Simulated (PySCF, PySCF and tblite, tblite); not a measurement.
# C3H11BOS: a path driven as pyramidal inversion, and NMR exchange, part 2 of 3

PySCF and tblite. Atoms count from 0.

## 7. Shieldings, saddle of leg 1: BP86/pcSseg-1

What the job is given:

```
{"job": {"kind": "nmr", "xc": "BP86", "basis": "pcSseg-1", "pop": false}, "charge": 0, "multiplicity": 1}
B     -0.726502     0.248147     1.684185
O     -0.766408     0.214746     0.023961
C     -1.731110    -0.568702    -0.644458
C      0.062387     0.970604    -0.796190
S      1.276847    -0.065053    -1.693589
C      2.317795    -0.534329    -0.283645
H      0.146494     1.009566     1.934282
H     -0.495631    -0.874267     1.999338
H     -1.804358     0.631190     1.996972
H     -2.474681     0.069956    -1.134079
H     -2.215447    -1.187729     0.105780
H     -1.247023    -1.202398    -1.394861
H      0.607038     1.671261    -0.163508
H     -0.507833     1.505227    -1.564407
H      2.991989    -1.309260    -0.632535
H      2.882080     0.332320     0.049484
H      1.684362    -0.911279     0.513269
```

What it wrote:

```text
coarse grid: 13880 points
cycle   1  E = -619.0080984116  dE =  3.180e-01  |g| = 5.274e-01  |ddm| = 3.456e+00
cycle   2  E = -618.9359963958  dE =  7.210e-02  |g| = 7.908e-01  |ddm| = 1.201e+00
cycle   3  E = -619.0778386788  dE = -1.418e-01  |g| = 1.727e-01  |ddm| = 7.680e-01
cycle   4  E = -619.0838452152  dE = -6.007e-03  |g| = 4.237e-02  |ddm| = 1.612e-01
cycle   5  E = -619.0841854991  dE = -3.403e-04  |g| = 1.573e-02  |ddm| = 4.397e-02
cycle   6  E = -619.0842419896  dE = -5.649e-05  |g| = 4.921e-03  |ddm| = 2.088e-02
cycle   7  E = -619.0842489017  dE = -6.912e-06  |g| = 8.338e-04  |ddm| = 5.919e-03
final grid: 126880 points
cycle   8  E = -619.1521453400  dE = -5.442e-05  |g| = 1.258e-02  |ddm| = 3.308e-02
cycle   9  E = -619.1520834101  dE =  6.193e-05  |g| = 2.261e-02  |ddm| = 1.866e-02
cycle  10  E = -619.1521735640  dE = -9.015e-05  |g| = 2.443e-03  |ddm| = 1.244e-02
cycle  11  E = -619.1521749639  dE = -1.400e-06  |g| = 4.498e-04  |ddm| = 2.592e-03
cycle  12  E = -619.1521750114  dE = -4.752e-08  |g| = 1.862e-04  |ddm| = 7.114e-04
cycle  13  E = -619.1521750205  dE = -9.039e-09  |g| = 3.207e-05  |ddm| = 2.034e-04
cycle  14  E = -619.1521750207  dE = -2.387e-10  |g| = 9.606e-06  |ddm| = 3.695e-05
converged SCF energy = -619.1521750207

GIAO shielding tensors (ppm)
atom      isotropic    diamagn.    paramagn.     s11        s22        s33       span
  0 B       90.094     192.579    -102.485     52.875     66.894    150.513     97.638
  1 O      310.158     402.379     -92.221    249.313    328.328    352.834    103.522
  2 C      121.816     246.506    -124.690     81.336    102.845    181.266     99.930
  3 C       91.121     248.996    -157.875     45.839     83.899    143.627     97.788
  4 S      489.789    1057.418    -567.629    304.048    447.729    717.590    413.542
  5 C      162.373     251.705     -89.333    143.883    161.033    182.202     38.319
  6 H       28.465      32.551      -4.087     24.172     26.526     34.697     10.524
  7 H       28.077      32.295      -4.218     23.424     26.450     34.358     10.934
  8 H       27.988      31.257      -3.269     24.335     25.593     34.037      9.702
  9 H       28.710      29.082      -0.371     25.032     25.655     35.443     10.411
 10 H       27.978      29.594      -1.615     23.961     26.447     33.527      9.567
 11 H       27.168      30.088      -2.921     22.305     26.950     32.248      9.943
 12 H       26.220      31.617      -5.397     20.328     28.030     30.302      9.974
 13 H       27.090      30.444      -3.354     20.924     27.906     32.440     11.516
 14 H       29.841      29.119       0.721     24.980     26.836     37.707     12.727
 15 H       29.218      30.097      -0.878     24.571     26.832     36.252     11.681
 16 H       28.579      32.266      -3.687     22.582     28.831     34.324     11.742
```

Wall time 23 s (1 thread of Intel Xeon 6975P-C, shared host); peak memory 0.64 GiB.

In short: HOMO -5.99 eV, LUMO -0.46 eV; dipole 3.18 D.

Orbitals, density, ELF and potential are computed afterwards from the orbital file.

Frontier orbitals at BP86/pcSseg-1, with the share of their density that lies nearest to each atom:

| orbital | energy (eV) | lies on |
| --- | --- | --- |
| HOMO | -5.99 | S4 72 % |
| LUMO | -0.46 | S4 47 %; C3 13 %; C5 9 % |

ELF in a plane through or near 6 of the atoms.

Ten even steps from ' ' (0.00) to '@' (1.00):
```
                                                        
                                                        
                                                        
                        ..--::..    ::==--              
                      ..++##**==..--%%@@@@==            
                      ..##%%%%**..##@@@@@@@@::          
            ::::        ++%%%%::****@@@@@@@@--          
        ..++%%%%==..      --==....++@@@@@@##..          
        ==%%@@@@%%==::    ..==%%%%--....                
        ::**@@@@%%++::    --##******..                  
          ::**##****--....==##--++##....                
            ..--**%%++++++==++**##++==****::            
              --##..**::##==::  ..++@@@@@@@@::          
            ..**%%::%%::**::    ..**@@@@@@@@::          
            ::**%%##==##**..      --@@@@@@%%            
            ..++##%%%%##==..        ::==--              
              ::==++++==..                              
                ........                                
                                                        
                                                        
```
The map spans 11.4 Å across and 9.2 Å up, centred on the molecule. Atoms in the plane (x, y in Å): B0 (1.0, 1.6), O1 (0.8, -0.1), S4 (-1.5, -1.5), H8 (2.1, 1.8), H9 (2.3, -1.5), H15 (-2.8, 0.5).

On the surface of density 0.002 e/bohr³ the electrostatic potential runs from -1.25 to 1.42 V.

## 8. Shieldings, end: BP86/pcSseg-1

What the job is given:

```
{"job": {"kind": "nmr", "xc": "BP86", "basis": "pcSseg-1", "pop": false}, "charge": 0, "multiplicity": 1}
B     -0.634260     0.023436     1.665098
O     -1.035057     0.507378     0.128402
C     -1.938825    -0.379650    -0.506557
C      0.020358     0.910951    -0.702860
S      1.111055    -0.419476    -1.317114
C      2.418896    -0.409458    -0.060335
H      0.165343     0.826903     2.019692
H     -0.215949    -1.087599     1.583504
H     -1.666544     0.099701     2.241990
H     -2.350602     0.096537    -1.400925
H     -2.731039    -0.587772     0.207896
H     -1.442831    -1.314318    -0.783695
H      0.627856     1.615939    -0.136582
H     -0.395449     1.390339    -1.596741
H      3.100762    -1.211406    -0.324228
H      2.936323     0.545338    -0.091411
H      1.980007    -0.588417     0.915199
```

What it wrote:

```text
coarse grid: 13880 points
cycle   1  E = -619.0094500789  dE =  3.146e-01  |g| = 5.207e-01  |ddm| = 3.459e+00
cycle   2  E = -618.9464226829  dE =  6.303e-02  |g| = 7.514e-01  |ddm| = 1.223e+00
cycle   3  E = -619.0794711917  dE = -1.330e-01  |g| = 1.713e-01  |ddm| = 7.618e-01
cycle   4  E = -619.0852621807  dE = -5.791e-03  |g| = 4.641e-02  |ddm| = 1.581e-01
cycle   5  E = -619.0856638414  dE = -4.017e-04  |g| = 1.535e-02  |ddm| = 4.446e-02
cycle   6  E = -619.0857140690  dE = -5.023e-05  |g| = 5.524e-03  |ddm| = 2.091e-02
cycle   7  E = -619.0857224495  dE = -8.380e-06  |g| = 9.602e-04  |ddm| = 6.493e-03
final grid: 126880 points
cycle   8  E = -619.1543031077  dE = -6.452e-05  |g| = 1.409e-02  |ddm| = 4.698e-02
cycle   9  E = -619.1542156472  dE =  8.746e-05  |g| = 2.647e-02  |ddm| = 2.168e-02
cycle  10  E = -619.1543384257  dE = -1.228e-04  |g| = 2.905e-03  |ddm| = 1.483e-02
cycle  11  E = -619.1543406295  dE = -2.204e-06  |g| = 5.090e-04  |ddm| = 3.198e-03
cycle  12  E = -619.1543406158  dE =  1.374e-08  |g| = 1.923e-04  |ddm| = 8.110e-04
cycle  13  E = -619.1543406252  dE = -9.386e-09  |g| = 4.594e-05  |ddm| = 2.204e-04
cycle  14  E = -619.1543406257  dE = -4.960e-10  |g| = 1.175e-05  |ddm| = 5.428e-05
converged SCF energy = -619.1543406257

GIAO shielding tensors (ppm)
atom      isotropic    diamagn.    paramagn.     s11        s22        s33       span
  0 B       95.152     194.263     -99.111     61.041     77.304    147.109     86.068
  1 O      284.171     397.836    -113.665    242.172    296.167    314.173     72.001
  2 C      118.581     247.451    -128.870     78.980     98.237    178.526     99.546
  3 C       89.077     250.421    -161.344     41.803     85.304    140.122     98.319
  4 S      511.412    1058.117    -546.705    362.231    443.204    728.801    366.570
  5 C      156.477     251.990     -95.512    136.665    151.805    180.962     44.297
  6 H       28.819      32.819      -4.000     24.791     27.427     34.239      9.449
  7 H       28.346      32.977      -4.631     23.417     27.623     33.997     10.580
  8 H       28.514      31.715      -3.201     25.687     26.158     33.698      8.011
  9 H       28.946      29.434      -0.488     25.255     25.459     36.124     10.869
 10 H       27.903      29.205      -1.302     23.908     26.407     33.393      9.485
 11 H       27.169      30.301      -3.132     23.013     26.931     31.562      8.549
 12 H       26.479      32.094      -5.615     20.919     27.955     30.563      9.644
 13 H       26.667      30.998      -4.331     19.506     28.514     31.981     12.475
 14 H       29.768      29.173       0.595     25.037     26.654     37.612     12.576
 15 H       29.299      30.108      -0.809     24.496     27.203     36.197     11.701
 16 H       27.958      31.316      -3.358     22.259     28.486     33.130     10.870
```

It took 19 s on 1 thread of Intel Xeon 6975P-C, shared host; peak memory 0.58 GiB.

Key values: HOMO -5.97 eV, LUMO -0.37 eV; dipole 3.26 D.

## 9. Kinetics and line shapes

What the job is given:

```
{"job": {"smiles": "[BH3-][O+](C)CSC", "charge": 0, "mult": 1, "motion": "inversion", "what": "onium", "atoms": [1], "drives": [{"terms": [["t", [3, 0, 2, 1], 0.3333333333333333], ["t", [0, 2, 3, 1], 0.3333333333333333], ["t", [2, 3, 0, 1], 0.3333333333333333]], "neg": true, "n": 8}], "study": "path", "level": {"kind": "nmr", "xc": "BP86", "basis": "pcSseg-1"}, "fields": [80, 300, 360], "first": 0, "seed": 257, "kind": "path"}, "charge": 0, "multiplicity": 1}
B     -1.106567     0.506909     1.770131
O     -0.533866    -0.106666     0.330312
C     -1.543551    -0.761596    -0.418956
C      0.138660     0.878255    -0.412884
S      1.242097     0.126005    -1.649636
C      2.473520    -0.561040    -0.507311
H     -0.127242     0.895185     2.315765
H     -1.603909    -0.431616     2.291408
H     -1.870881     1.369301     1.473649
H     -2.363606    -0.076402    -0.652755
H     -1.919819    -1.576059     0.195374
H     -1.112189    -1.155061    -1.343253
H      0.740041     1.459128     0.286109
H     -0.553411     1.535307    -0.949514
H      3.148037    -1.171791    -1.097567
H      3.018524     0.251686    -0.035343
H      1.967166    -1.169512     0.236011
```

What it wrote:

```text
stationary points (kcal/mol above the start)
  n  kind          group   xTB      DFT    lowest mode
  0  minimum      C1       0.00     0.00      62.5
  1  saddle       C1       2.97     1.77    -169.2
  2  minimum      C1       0.40     0.02      63.3

GFN2-xTB energies: T/K, barrier G, reaction G (kcal/mol), k forward, k back (1/s)
 150.00     2.29     0.65   1.42e+09   1.26e+10
 200.00     2.30     0.69   1.28e+10   7.28e+10
 250.00     2.32     0.73    4.9e+10   2.13e+11
 298.15     2.34     0.76   1.19e+11   4.31e+11
 350.00     2.38     0.79   2.37e+11   7.43e+11
 400.00     2.43     0.82   3.93e+11    1.1e+12
 500.00     2.55     0.86   8.03e+11    1.9e+12

BP86/pcSseg-1 + D3(BJ) energies: T/K, barrier G, reaction G (kcal/mol), k forward, k back (1/s)
 150.00     1.10     0.27   7.83e+10   1.93e+11
 200.00     1.11     0.31   2.58e+11   5.65e+11
 250.00     1.12     0.35   5.43e+11    1.1e+12
 298.15     1.15     0.38   8.93e+11    1.7e+12
 350.00     1.19     0.41   1.32e+12    2.4e+12
 400.00     1.23     0.44   1.77e+12   3.06e+12
 500.00     1.35     0.48   2.67e+12   4.32e+12
```

Barriers by level (kcal/mol; entropies in cal/(mol K)). Zero-point and thermal terms come from xTB in every row. ΔG‡ leaves symmetry out; the rate counts one path; effective ΔG‡, where given, is the barrier that would give that rate by Eyring's equation alone:

| level | ΔE‡ | with zero-point | ΔH‡ | ΔS‡ | ΔG‡ (298 K) | ΔE of reaction | k at 298 K (1/s) | effective ΔG‡ |
| --- | --- | --- | --- | --- | --- | --- | --- | --- |
| GFN2-xTB | 2.97 | 2.29 | 2.09 | -0.9 | 2.34 | 0.40 | 1.2e+11 | 2.34 |
| BP86/pcSseg-1 + D3(BJ) | 1.77 | 1.09 | 0.90 | -0.9 | 1.15 | 0.02 | 8.9e+11 | 1.15 |

Sites that the driver pairs across this motion, and where their lines would merge (no couplings; faster rotations or exchange between molecules can average them sooner):

| nucleus | sites: shielding (ppm) | proton frequency (MHz) | spread (Hz) | coalescence (K) | lines at 298 K |
| --- | --- | --- | --- | --- | --- |
| ¹³C | C5: 162.9; C5 (end): 156.5 | 360 | 579 | below 40 | – |
| ¹⁷O | O1: 293.8; O1 (end): 284.2 | 360 | 472 | below 40 | – |
| ¹H | H13: 27.45; H13 (end): 26.67 | 360 | 282 | below 40 | – |
| ¹³C | C3: 91.5; C3 (end): 89.1 | 360 | 223 | below 40 | – |
| ¹H | H14, H15, H16: 29.45; H14, H15, H16 (end): 29.01 | 360 | 158 | below 40 | – |
| ¹¹B | B0: 93.9; B0 (end): 95.2 | 360 | 139 | below 40 | – |
| ¹³C | C2: 119.1; C2 (end): 118.6 | 360 | 46 | below 40 | – |
| ¹H | H12: 26.38; H12 (end): 26.48 | 360 | 35 | below 40 | – |

Rows that set an atom against itself at the end compare its shielding in the two forms.

Lines of quadrupolar nuclei are broad, so their coalescence could hardly be seen.

(Continued in part 3 of 3.)
